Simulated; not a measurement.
# Hf4ScN: from a guess to a relaxed structure, part 2 of 4

The task: take a trial cell of Hf4ScN to zero force and stress.

DFT PBE, scalar-relativistic, plane waves, PAW. The steps go on from the part before.

### Step 3. A loose first relaxation

Contents of input.yaml:

```yaml
crystal:
  lattice:
    - [0.0, 3.87827886, 3.87827886]
    - [3.87827886, 0.0, 3.87827886]
    - [3.87827886, 3.87827886, 0.0]
  atoms:
    - { symbol: Hf, position: [0.62779081, 0.62779081, 0.62779081] }
    - { symbol: Hf, position: [0.62779081, 0.62779081, 0.11662756] }
    - { symbol: Hf, position: [0.62779081, 0.11662756, 0.62779081] }
    - { symbol: Hf, position: [0.11662756, 0.62779081, 0.62779081] }
    - { symbol: Sc, position: [0.0, 0.0, 0.0] }
    - { symbol: "N", position: [0.5, 0.5, 0.5] }
basis:
  ecutwfc: 420
kpoints:
  mp_grid: { grid: [4, 4, 4] }
hamiltonian:
  xc: pbe
scf:
  occupations: { method: gaussian, width: 0.1 }
  lower_state_search: "off"
output:
  forces: true
  stress: true
  eigenvalues: true
relax:
  adjacent_minimum: "off"
  f_tol: 0.04
  max_steps: 70
  cell: { stress_tol: 0.4 }
```

On the command line:

```
$ dft run input.yaml --threads 1 --pin off --max-ram 2560MiB --backend cpu --events-out ev --progress --plain --runs-dir out
```

Output:

```text
Warning: RAYON_NUM_THREADS=1 ignored (pool sized by the plan → 1); use --threads N
Engine: dft, x86_64-unknown-linux-gnu
Pseudopotentials: kind: paw
Pseudopotential: Hf, paw, valence charge 26, recommended cutoff 420 eV (normal), Hf.paw
Pseudopotential: Sc, paw, valence charge 11, recommended cutoff 420 eV (normal), Sc.paw
Pseudopotential: N, paw, valence charge 5, recommended cutoff 420 eV (normal), N.paw
Functional definition: PBE
  parameter kappa = 0.804
  parameter beta = 0.06672455060314922
  exchange = pbe_x(kappa = kappa, mu = beta*pi^2/3)
  correlation = pbe_c(beta = beta)
Crystal: 6 atoms, lattice volume = 116.667 Å³
Basis set: ecut = 420 eV, 2229 PW (Γ), exchange–correlation on 80×80×80 points (8 copies of the dense FFT grid, shifted against one another)
Bands: 72, of which v1, the nominal top of the filled ones, is band 60 counted from 1 (59 counted from 0)
Symmetry: 24 space group operations
Space group: F-43m (ITA 216), of the structure as read, at distance tolerance 4.9e-5 Å
k-points: 8 of 64 (time reversal used)
Non-local potential: Hf, projectors of the file, l = 0: 3, l = 1: 2, l = 2: 2, l = 3: 3
Non-local potential: Sc, projectors of the file, l = 0: 3, l = 1: 2, l = 2: 3, l = 3: 1
Non-local potential: N, projectors of the file, l = 0: 2, l = 1: 2, l = 2: 1
PAW form: soft (Blöchl's): semilocal exchange-correlation on the pseudo side does not see the compensation charge
PAW one-centre angular grid: Hf, 590 points (default); XC on 64 Gauss nodes
PAW one-centre angular grid: Sc, 590 points (default); XC on 64 Gauss nodes
PAW one-centre angular grid: N, 110 points (default); XC on 64 Gauss nodes
Initial density: superposition of atomic densities (neutral atoms: chi_scale 0, normalization atom), corrected by the library's trained network
Initial wavefunctions: pseudopotential atomic-orbital guess
Functional: x = pbe(κ = 0.804, μ = 0.2195149727645171), c = pbe(β = 0.06672455060314922)
SCF iter   1: F=—  HF=-65392.536835 eV  |F-HF|=—  |Δ(HF+E_count)|=         —  Δρ=1.81e-2  dr2=7.95e-1  ethr=1.77e-3  ⟨swp⟩=5.0  Hψ=2101  notcnv=0  defer=3
preconditioner: auto → LDOS  [metal: Δε(μ)=0.080 eV  Ē_g=17.086 eV  σ=0.100 eV  W_gap=0.41  n_scr=50 (ndim 8)  ℏωp=36.1 eV  f_vac=0.075  D(μ)=10.80/eV (n_scr^D=136)  β→1.0]
SCF iter   2: F=—  HF=-65392.442022 eV  |F-HF|=—  |Δ(HF+E_count)|=   9.48e-2  Δρ=9.17e-3  dr2=1.38e-1  ethr=6.62e-4  ⟨swp⟩=2.0  Hψ=801  notcnv=0  defer=42
SCF iter   3: F=—  HF=-65392.422943 eV  |F-HF|=—  |Δ(HF+E_count)|=   1.91e-2  Δρ=4.30e-3  dr2=2.99e-2  ethr=1.15e-4  ⟨swp⟩=2.0  Hψ=1028  notcnv=0  defer=42
SCF iter   4: F=—  HF=-65392.421761 eV  |F-HF|=—  |Δ(HF+E_count)|=   1.18e-3  Δρ=1.86e-3  dr2=6.42e-3  ethr=2.49e-5  ⟨swp⟩=2.0  Hψ=971  notcnv=0  defer=42
SCF iter   5: F=—  HF=-65392.421477 eV  |F-HF|=—  |Δ(HF+E_count)|=   2.84e-4  Δρ=7.80e-4  dr2=7.23e-4  ethr=5.35e-6  ⟨swp⟩=2.2  Hψ=873  notcnv=0  defer=42
SCF iter   6: F=—  HF=-65392.421471 eV  |F-HF|=—  |Δ(HF+E_count)|=   6.14e-6  Δρ=4.02e-4  dr2=1.05e-4  ethr=6.03e-7  ⟨swp⟩=2.0  Hψ=940  notcnv=0  defer=42
SCF iter   7: F=—  HF=-65392.421504 eV  |F-HF|=—  |Δ(HF+E_count)|=   3.27e-5  Δρ=2.26e-4  dr2=3.90e-5  ethr=8.79e-8  ⟨swp⟩=2.0  Hψ=950  notcnv=0  defer=42
SCF iter   8: F=—  HF=-65392.421519 eV  |F-HF|=—  |Δ(HF+E_count)|=   1.59e-5  Δρ=5.58e-5  dr2=2.74e-6  ethr=3.25e-8  ⟨swp⟩=2.0  Hψ=992  notcnv=0  defer=42
SCF iter   9: F=—  HF=-65392.421520 eV  |F-HF|=—  |Δ(HF+E_count)|=   9.73e-7  Δρ=1.45e-5  dr2=3.21e-7  ethr=2.28e-9  ⟨swp⟩=2.0  Hψ=988  notcnv=0  defer=42
SCF iter  10: F=-65392.421520 eV  HF=-65392.421520 eV  |F-HF|=5.81e-9  |Δ(HF+E_count)|=   3.31e-8  Δρ=3.81e-6  dr2=1.52e-8  ethr=8.33e-11  ⟨swp⟩=10.2  Hψ=2433  notcnv=0
SCF 1 converged in 10 iterations: F = -65392.421520 eV  dr2 = 1.52e-8
relax step   1: F+E_penalty+E_count = -65392.42152045 eV  Δ(F+E_penalty+E_count) = +0.000e0 eV  max|allowed force component| = 6.617e0 eV/Å  Δτ_max = 0.0000 Å  P = +61.358 GPa  Ω = 116.667 Å³  (10 SCF iters, dr2 threshold 1.00e-7 eV, accepted)
Crystal: 6 atoms, lattice volume = 134.548 Å³
Basis set: ecut = 420 eV, 2685 PW (Γ), exchange–correlation on 80×80×80 points (8 copies of the dense FFT grid, shifted against one another)
Initial density: handed on by an earlier stage of this run
Initial wavefunctions: those handed on with the density
iter 1 solved again at ethr=2.71e-3 eV; its pass at ethr=3.10e-3 eV (dr2=3.25e0 eV) is discarded
SCF iter   1: F=—  HF=-65399.702963 eV  |F-HF|=—  |Δ(HF+E_count)|=         —  Δρ=4.36e-2  dr2=3.25e0  ethr=2.71e-3  ⟨swp⟩=1.1  Hψ=3172  notcnv=0
preconditioner: auto → LDOS  [metal: Δε(μ)=0.090 eV  Ē_g=16.698 eV  σ=0.100 eV  W_gap=0.47  n_scr=58 (ndim 8)  ℏωp=33.6 eV  f_vac=0.114  D(μ)=11.35/eV (n_scr^D=136)  β→1.0]
SCF iter   2: F=—  HF=-65399.077793 eV  |F-HF|=—  |Δ(HF+E_count)|=   6.25e-1  Δρ=1.47e-2  dr2=5.25e-1  ethr=2.71e-3  ⟨swp⟩=3.0  Hψ=1043  notcnv=0
SCF iter   3: F=—  HF=-65399.042577 eV  |F-HF|=—  |Δ(HF+E_count)|=   3.52e-2  Δρ=1.17e-2  dr2=1.40e-1  ethr=4.37e-4  ⟨swp⟩=3.0  Hψ=1195  notcnv=0  defer=41
SCF iter   4: F=—  HF=-65399.024436 eV  |F-HF|=—  |Δ(HF+E_count)|=   1.81e-2  Δρ=3.89e-3  dr2=3.21e-2  ethr=1.17e-4  ⟨swp⟩=2.1  Hψ=1031  notcnv=0  defer=41
SCF iter   5: F=—  HF=-65399.017345 eV  |F-HF|=—  |Δ(HF+E_count)|=   7.09e-3  Δρ=2.17e-3  dr2=4.12e-3  ethr=2.68e-5  ⟨swp⟩=2.0  Hψ=986  notcnv=0  defer=41
SCF iter   6: F=—  HF=-65399.018866 eV  |F-HF|=—  |Δ(HF+E_count)|=   1.52e-3  Δρ=1.13e-3  dr2=7.31e-4  ethr=3.43e-6  ⟨swp⟩=2.0  Hψ=978  notcnv=0  defer=41
SCF iter   7: F=—  HF=-65399.019156 eV  |F-HF|=—  |Δ(HF+E_count)|=   2.90e-4  Δρ=5.81e-4  dr2=3.67e-4  ethr=6.09e-7  ⟨swp⟩=2.0  Hψ=983  notcnv=0  defer=41
SCF iter   8: F=—  HF=-65399.019287 eV  |F-HF|=—  |Δ(HF+E_count)|=   1.31e-4  Δρ=1.70e-4  dr2=1.97e-5  ethr=3.06e-7  ⟨swp⟩=1.9  Hψ=593  notcnv=0  defer=41
SCF iter   9: F=—  HF=-65399.019302 eV  |F-HF|=—  |Δ(HF+E_count)|=   1.52e-5  Δρ=4.20e-5  dr2=1.78e-6  ethr=1.64e-8  ⟨swp⟩=2.0  Hψ=1016  notcnv=0  defer=41
SCF iter  10: F=-65399.019302 eV  HF=-65399.019302 eV  |F-HF|=3.93e-8  |Δ(HF+E_count)|=   7.39e-7  Δρ=1.08e-5  dr2=8.83e-8  ethr=5.00e-10  ⟨swp⟩=10.9  Hψ=2767  notcnv=0
SCF 2 converged in 10 iterations: F = -65399.019302 eV  dr2 = 8.83e-8
relax step   2: F+E_penalty+E_count = -65399.01930244 eV  Δ(F+E_penalty+E_count) = -6.598e0 eV  max|allowed force component| = 6.165e-1 eV/Å  Δτ_max = 0.0778 Å  P = +28.852 GPa  Ω = 134.548 Å³  energy of the carried Pulay correction = -4.050e-2 eV  (10 SCF iters, dr2 threshold 6.00e-7 eV, accepted)
Crystal: 6 atoms, lattice volume = 154.074 Å³
Basis set: ecut = 420 eV, 2975 PW (Γ), exchange–correlation on 80×80×80 points (8 copies of the dense FFT grid, shifted against one another)
iter 1 solved again at ethr=5.77e-4 eV; its pass at ethr=3.10e-3 eV (dr2=6.92e-1 eV) is discarded
SCF iter   1: F=—  HF=-65401.449447 eV  |F-HF|=—  |Δ(HF+E_count)|=         —  Δρ=1.28e-2  dr2=6.91e-1  ethr=5.77e-4  ⟨swp⟩=1.0  Hψ=3110  notcnv=0
preconditioner: auto → LDOS  [metal: Δε(μ)=0.067 eV  Ē_g=16.642 eV  σ=0.100 eV  W_gap=0.34  n_scr=58 (ndim 8)  ℏωp=31.4 eV  f_vac=0.128  D(μ)=12.78/eV (n_scr^D=168)  β→1.0]
SCF iter   2: F=—  HF=-65401.327089 eV  |F-HF|=—  |Δ(HF+E_count)|=   1.22e-1  Δρ=8.14e-3  dr2=1.18e-1  ethr=5.76e-4  ⟨swp⟩=3.1  Hψ=1186  notcnv=0
SCF iter   3: F=—  HF=-65401.318857 eV  |F-HF|=—  |Δ(HF+E_count)|=   8.23e-3  Δρ=3.97e-3  dr2=4.42e-2  ethr=9.82e-5  ⟨swp⟩=2.2  Hψ=1122  notcnv=0  defer=5
SCF iter   4: F=—  HF=-65401.311519 eV  |F-HF|=—  |Δ(HF+E_count)|=   7.34e-3  Δρ=1.53e-3  dr2=1.18e-2  ethr=3.68e-5  ⟨swp⟩=2.5  Hψ=1080  notcnv=0  defer=6
SCF iter   5: F=—  HF=-65401.309827 eV  |F-HF|=—  |Δ(HF+E_count)|=   1.69e-3  Δρ=4.85e-4  dr2=7.65e-4  ethr=9.83e-6  ⟨swp⟩=2.0  Hψ=622  notcnv=0  defer=6
SCF iter   6: F=—  HF=-65401.309762 eV  |F-HF|=—  |Δ(HF+E_count)|=   6.54e-5  Δρ=1.97e-4  dr2=1.47e-4  ethr=6.37e-7  ⟨swp⟩=2.0  Hψ=1026  notcnv=0  defer=6
SCF iter   7: F=—  HF=-65401.309781 eV  |F-HF|=—  |Δ(HF+E_count)|=   1.90e-5  Δρ=7.76e-5  dr2=1.36e-5  ethr=1.23e-7  ⟨swp⟩=2.0  Hψ=884  notcnv=0  defer=6
SCF iter   8: F=—  HF=-65401.309783 eV  |F-HF|=—  |Δ(HF+E_count)|=   2.83e-6  Δρ=2.49e-5  dr2=1.00e-6  ethr=1.13e-8  ⟨swp⟩=2.0  Hψ=1031  notcnv=0  defer=6
SCF iter   9: F=-65401.309783 eV  HF=-65401.309783 eV  |F-HF|=9.90e-9  |Δ(HF+E_count)|=   4.45e-8  Δρ=7.29e-6  dr2=5.80e-8  ethr=5.00e-10  ⟨swp⟩=9.8  Hψ=2609  notcnv=0
SCF 3 converged in 9 iterations: F = -65401.309783 eV  dr2 = 5.80e-8
relax step   3: F+E_penalty+E_count = -65401.30978331 eV  Δ(F+E_penalty+E_count) = -2.290e0 eV  max|allowed force component| = 1.232e0 eV/Å  Δτ_max = 0.0328 Å  P = +13.466 GPa  Ω = 154.074 Å³  energy of the carried Pulay correction = -7.867e-2 eV  (9 SCF iters, dr2 threshold 6.00e-7 eV, accepted)
[... 12 lines left out ...]
relax step   4: F+E_penalty+E_count = -65402.11200666 eV  Δ(F+E_penalty+E_count) = -8.022e-1 eV  max|allowed force component| = 5.793e-1 eV/Å  Δτ_max = 0.0066 Å  P = +0.789 GPa  Ω = 172.679 Å³  energy of the carried Pulay correction = -1.103e-1 eV  (7 SCF iters, dr2 threshold 6.00e-7 eV, accepted)
[... 10 lines left out ...]
relax step   5: F+E_penalty+E_count = -65402.15398933 eV  Δ(F+E_penalty+E_count) = -4.198e-2 eV  max|allowed force component| = 2.140e-1 eV/Å  Δτ_max = 0.0131 Å  P = +0.073 GPa  Ω = 173.534 Å³  energy of the carried Pulay correction = -1.117e-1 eV  (6 SCF iters, dr2 threshold 6.00e-7 eV, accepted)
[... 10 lines left out ...]
relax step   6: F+E_penalty+E_count = -65402.16098161 eV  Δ(F+E_penalty+E_count) = -6.992e-3 eV  max|allowed force component| = 1.566e-3 eV/Å  Δτ_max = 0.0081 Å  P = +0.035 GPa  Ω = 173.419 Å³  energy of the carried Pulay correction = -1.115e-1 eV  (6 SCF iters, dr2 threshold 6.00e-7 eV, accepted)
[... 14 lines left out ...]
relax step   7: F+E_penalty+E_count = -65402.38960160 eV  Δ(F+E_penalty+E_count) = -2.286e-1 eV  max|allowed force component| = 7.258e-3 eV/Å  Δτ_max = 0.0000 Å  P = +1.801 GPa  Ω = 173.419 Å³  stress off target by 1.80e0 GPa  SCF on the basis re-selected at this cell (its energy is not comparable with the rows above)  (9 SCF iters)
[... 12 lines left out ...]
relax step   8: F+E_penalty+E_count = -65402.40922657 eV  Δ(F+E_penalty+E_count) = -1.962e-2 eV  max|allowed force component| = 6.246e-3 eV/Å  Δτ_max = 0.0009 Å  P = +0.500 GPa  Ω = 176.400 Å³  energy of the carried Pulay correction = -1.578e-3 eV  (6 SCF iters, dr2 threshold 6.00e-7 eV, accepted)
[... 9 lines left out ...]
relax step   9: F+E_penalty+E_count = -65402.41039918 eV  Δ(F+E_penalty+E_count) = -1.173e-3 eV  max|allowed force component| = 2.448e-3 eV/Å  Δτ_max = 0.0002 Å  P = -0.013 GPa  Ω = 177.640 Å³  energy of the carried Pulay correction = -2.272e-3 eV  (5 SCF iters, dr2 threshold 6.00e-7 eV, accepted)
iter 1 solved again at ethr=7.28e-8 eV; its pass at ethr=3.10e-3 eV (dr2=8.74e-5 eV) is discarded
SCF iter   1: F=—  HF=-65402.412405 eV  |F-HF|=—  |Δ(HF+E_count)|=         —  Δρ=5.21e-5  dr2=7.69e-7  ethr=7.28e-8  ⟨swp⟩=4.0  Hψ=3399  notcnv=0
preconditioner: auto → LDOS  [metal: Δε(μ)=0.013 eV  Ē_g=16.661 eV  σ=0.100 eV  W_gap=0.07  n_scr=58 (ndim 8)  ℏωp=29.2 eV  f_vac=0.129  D(μ)=9.06/eV (n_scr^D=64)  β→1.0]
SCF iter   2: F=—  HF=-65402.412544 eV  |F-HF|=—  |Δ(HF+E_count)|=   1.40e-4  Δρ=2.56e-5  dr2=8.87e-7  ethr=6.41e-10  ⟨swp⟩=3.2  Hψ=1349  notcnv=0
SCF iter   3: F=—  HF=-65402.412543 eV  |F-HF|=—  |Δ(HF+E_count)|=   1.04e-6  Δρ=9.29e-6  dr2=1.84e-7  ethr=6.41e-10  ⟨swp⟩=2.6  Hψ=1072  notcnv=0
SCF iter   4: F=—  HF=-65402.412543 eV  |F-HF|=—  |Δ(HF+E_count)|=   1.17e-7  Δρ=2.09e-6  dr2=9.64e-9  ethr=1.54e-10  ⟨swp⟩=2.0  Hψ=1060  notcnv=0
SCF iter   5: F=-65402.412543 eV  HF=-65402.412543 eV  |F-HF|=1.15e-9  |Δ(HF+E_count)|=   3.54e-9  Δρ=6.69e-7  dr2=1.60e-9  ethr=3.20e-12  ⟨swp⟩=6.5  Hψ=2501  notcnv=0
SCF 10 converged in 5 iterations: F = -65402.412543 eV  dr2 = 1.60e-9
relax step  10: F+E_penalty+E_count = -65402.41254308 eV  Δ(F+E_penalty+E_count) = -2.144e-3 eV  max|allowed force component| = 2.309e-3 eV/Å  Δτ_max = 0.0000 Å  P = -0.010 GPa  Ω = 177.640 Å³  stress off target by 1.01e-2 GPa  SCF on the basis re-selected at this cell (its energy is not comparable with the rows above)  (5 SCF iters)
basis re-selected at this cell: Δ(F+E_penalty+E_count) = -2.144e-3 eV, ΔP = +0.003 GPa vs the last step (what re-selecting the basis moved, of the pressure what is left beyond the Pulay correction that the steps carried, after the strain that the cell walked since its last selection, with what the two solves' SCF thresholds leave and, on support functions, any second-order correction that the steps lacked; it is no measure of the basis error at this ecutwfc). This SCF's stress stands 1.01e-2 GPa from its target on what of the cell is left free (relax.cell.stress_tol is 4.00e-1 GPa) and its largest allowed force component is 2.31e-3 eV/Å (relax.f_tol is 4.00e-2 eV/Å): within both
SCF converged after 5 iterations
Free energy (F): -65402.412543 eV
Harris-Foulkes:  -65402.412543 eV  (|F-HF|=1.15e-9)
Internal energy: -65402.367230 eV  (E = F + TS)
E sigma→0 (E₀):  -65402.389887 eV
Entropy (-TS):   -0.045313 eV (-7.552 meV/atom)
Fermi energy:    10.401695 eV
--- Per-component energies (eV) ---
  E_band       = -998.722631
  E_kinetic    = 2079.385704
  E_local      = -31184.153307  (includes V_loc(G=0)·N_el)
  E_nonlocal   = -4848.613195
  E_hartree    = 14332.186796
  E_xc         = -1358.543626
  E_vxc        = -1261.556825  (∫ρ·V_xc dr)
  E_paw        = -28794.082003  (= ΣΔE_a)
  E_vpaw       = 5551.835861  (= ΣTr[D̂ρ^β])
  E_aug_tail   = 0.000101  (compensation charges beyond the density's cutoff)
  E_ewald      = -15628.547701
  E_smearing   = -0.045313  (= −TS)
  E_closure    = 0.000000  (closes the sum)
  Σ components = -65402.412543   (vs F -65402.412543, Δ=0.00e0)
--- Forces (eV/Å), atoms counted from 1 ---
  atom   1  Hf     0.00230936     0.00230936     0.00230936
  atom   2  Hf    -0.00230936    -0.00230936     0.00230936
  atom   3  Hf    -0.00230936     0.00230936    -0.00230936
  atom   4  Hf     0.00230936    -0.00230936    -0.00230936
  atom   5  Sc     0.00000000    -0.00000000    -0.00000000
  atom   6  N     -0.00000000     0.00000000     0.00000000
  max |Σ_I F_I| component: 1.15e-16 eV/Å
--- Stress (GPa, compression-positive) ---
       -0.010057       0.000000       0.000000
        0.000000      -0.010057      -0.000000
        0.000000      -0.000000      -0.010057
  P = ⅓ Tr σ = -0.0101 GPa (-0.101 kbar)
--- Band table (eV; the first three rows and the last of 8) ---
  k-point 0: bands = ["-51.6007", "-51.5409", "-51.5409", "-51.5409", "-39.7391", "-20.8792", "-20.4697", "-20.4697", "-20.4697", "-20.3759", "-20.3759", "-20.0990", "-20.0990", "-20.0990", "-19.9062", "-19.9062", "-19.9062", "-18.2928", "-18.2928", "-18.2928", "-4.6063", "-1.5881", "-1.5804", "-1.5804", "-1.5804", "-1.5746", "-1.5746", "-1.5746", "-1.5648", "-1.5286", "-1.5286", "-1.5286", "-1.5232", "-1.5232", "-1.4996", "-1.4996", "-1.4996", "-1.4855", "-1.4855", "-1.4855", "-1.4609", "-1.4609", "-1.4374", "-1.4374", "-1.4374", "-1.4210", "-1.4210", "-1.4210", "-1.3772", "5.2875", "5.2875", "5.2875", "6.1509", "9.6343", "9.6343", "9.6343", "9.9131", "10.1409", "10.1409", "10.1409", "10.2215", "10.2215", "11.5773", "11.5773", "12.3279", "12.3279", "12.3279", "13.4385", "13.4385", "13.4385", "13.9454", "13.9454"]
  k-point 1: bands = ["-51.5971", "-51.5445", "-51.5409", "-51.5409", "-39.7391", "-20.8045", "-20.4525", "-20.4479", "-20.4479", "-20.3618", "-20.3618", "-20.1266", "-20.1266", "-20.0990", "-20.0133", "-19.9170", "-19.9170", "-18.2932", "-18.2927", "-18.2927", "-4.5354", "-1.5870", "-1.5804", "-1.5804", "-1.5791", "-1.5751", "-1.5743", "-1.5743", "-1.5658", "-1.5288", "-1.5257", "-1.5257", "-1.5211", "-1.5211", "-1.5025", "-1.4944", "-1.4944", "-1.4887", "-1.4887", "-1.4858", "-1.4626", "-1.4626", "-1.4587", "-1.4408", "-1.4408", "-1.4271", "-1.4271", "-1.4210", "-1.3416", "5.0835", "5.4006", "5.4006", "6.6714", "9.1481", "9.7730", "9.7730", "9.7769", "9.9498", "10.0699", "10.0699", "10.4090", "10.4090", "11.3380", "11.3380", "12.2561", "12.4859", "12.4859", "12.9374", "13.0063", "13.0063", "13.3955", "13.3955"]
  k-point 2: bands = ["-51.5929", "-51.5488", "-51.5409", "-51.5409", "-39.7391", "-20.7175", "-20.4308", "-20.4308", "-20.3994", "-20.3302", "-20.3302", "-20.1686", "-20.1686", "-20.1684", "-20.0990", "-19.9262", "-19.9262", "-18.2935", "-18.2926", "-18.2926", "-4.4638", "-1.5857", "-1.5804", "-1.5804", "-1.5775", "-1.5758", "-1.5739", "-1.5739", "-1.5671", "-1.5289", "-1.5235", "-1.5235", "-1.5170", "-1.5170", "-1.5065", "-1.4966", "-1.4966", "-1.4860", "-1.4816", "-1.4816", "-1.4705", "-1.4670", "-1.4670", "-1.4484", "-1.4484", "-1.4306", "-1.4306", "-1.4210", "-1.3135", "4.9326", "5.5211", "5.5211", "7.5848", "8.1439", "9.6418", "9.6915", "9.6915", "9.8237", "10.2706", "10.2706", "10.8750", "10.8750", "10.9823", "10.9823", "12.1459", "12.2723", "12.2723", "12.7220", "12.7220", "12.8197", "12.8974", "12.8974"]
  k-point 7: bands = ["-51.5896", "-51.5522", "-51.5409", "-51.5409", "-39.7391", "-20.5828", "-20.4972", "-20.4086", "-20.3724", "-20.3599", "-20.3259", "-20.1900", "-20.1746", "-20.1368", "-20.1366", "-19.9630", "-19.9615", "-18.2933", "-18.2928", "-18.2927", "-4.4152", "-1.5846", "-1.5802", "-1.5802", "-1.5771", "-1.5766", "-1.5735", "-1.5734", "-1.5682", "-1.5263", "-1.5262", "-1.5196", "-1.5163", "-1.5150", "-1.4994", "-1.4976", "-1.4914", "-1.4914", "-1.4908", "-1.4869", "-1.4704", "-1.4632", "-1.4632", "-1.4599", "-1.4399", "-1.4363", "-1.4331", "-1.4313", "-1.2936", "4.7757", "5.6152", "5.7029", "8.3949", "8.4513", "8.5966", "9.3620", "9.8212", "9.9375", "10.0425", "10.2148", "10.8480", "10.9650", "11.2009", "11.2139", "11.6354", "11.8166", "11.8659", "11.9733", "12.7305", "13.0439", "13.2164", "13.6633"]
--- Relaxed structure (8 steps of the walk, 8 accepted, 2 SCFs on fresh bases) ---
  F+E_penalty+E_count = -65402.41254308 eV   max|allowed force component| = 2.309e-3 eV/Å   (the final SCF, on the basis selected at the relaxed cell)
  cell:  # Å, volume = 177.6398 Å³
    - [5.640406343363403e-33, 4.4617311990190816, 4.4617311990190816]
    - [4.4617311990190816, -3.381023722542166e-33, 4.4617311990190816]
    - [4.4617311990190816, 4.4617311990190816, -6.49557015561101e-33]
  atoms:
    - { symbol: Hf, position: [0.633132269528304, 0.633132269528304, 0.633132269528304] }
    - { symbol: Hf, position: [0.633132269528304, 0.633132269528304, 0.10060319141508778] }
    - { symbol: Hf, position: [0.633132269528304, 0.10060319141508778, 0.6331322695283041] }
    - { symbol: Hf, position: [0.10060319141508778, 0.633132269528304, 0.6331322695283041] }
    - { symbol: Sc, position: [-1.749351354009615e-17, -1.6572138417485672e-17, -1.6243658285278143e-17] }
    - { symbol: N, position: [0.5, 0.5, 0.5] }
```

Run time: 2.4 min. Hardware: 1 thread of Intel Xeon at 2.50GHz (Skylake/Cascade Lake), shared host; peak memory 0.51 GiB.

Step by step:

```csv
step,energy from step 1 (eV/cell),largest force component (eV/Å),pressure (GPa),volume (Å³)
1,0.0000,6.6168,61.36,116.67
2,-6.5978,0.6165,28.85,134.55
3,-8.8883,1.2315,13.47,154.07
4,-9.6905,0.5793,0.79,172.68
5,-9.7325,0.2140,0.07,173.53
6,-9.7395,0.0016,0.04,173.42
7,-9.9681,0.0073,1.80,173.42
8,-9.9877,0.0062,0.50,176.40
9,-9.9889,0.0024,-0.01,177.64
10,-9.9910,0.0023,-0.01,177.64
```

Step 1 is the start. Steps 7, 10 each repeat the geometry before them on a plane-wave basis chosen anew, so the energy can jump there without any move.

Lengths and angles in the start's conventional setting:

|  | before | after | change |
| --- | --- | --- | --- |
| a (Å) | 7.757 | 8.923 | +15.0 % |
| b (Å) | 7.757 | 8.923 | +15.0 % |
| c (Å) | 7.757 | 8.923 | +15.0 % |
| volume (Å³/atom) | 19.44 | 29.61 | +52.3 % |
| shortest distance (Å) | 1.717 | 2.058 | +19.9 % |
| space group (0.01 Å) | F-43m | F-43m | same |

Forces and stress were held to the start's 24 operations: a distortion of lower symmetry was not tested.

(Continued in part 3 of 4.)
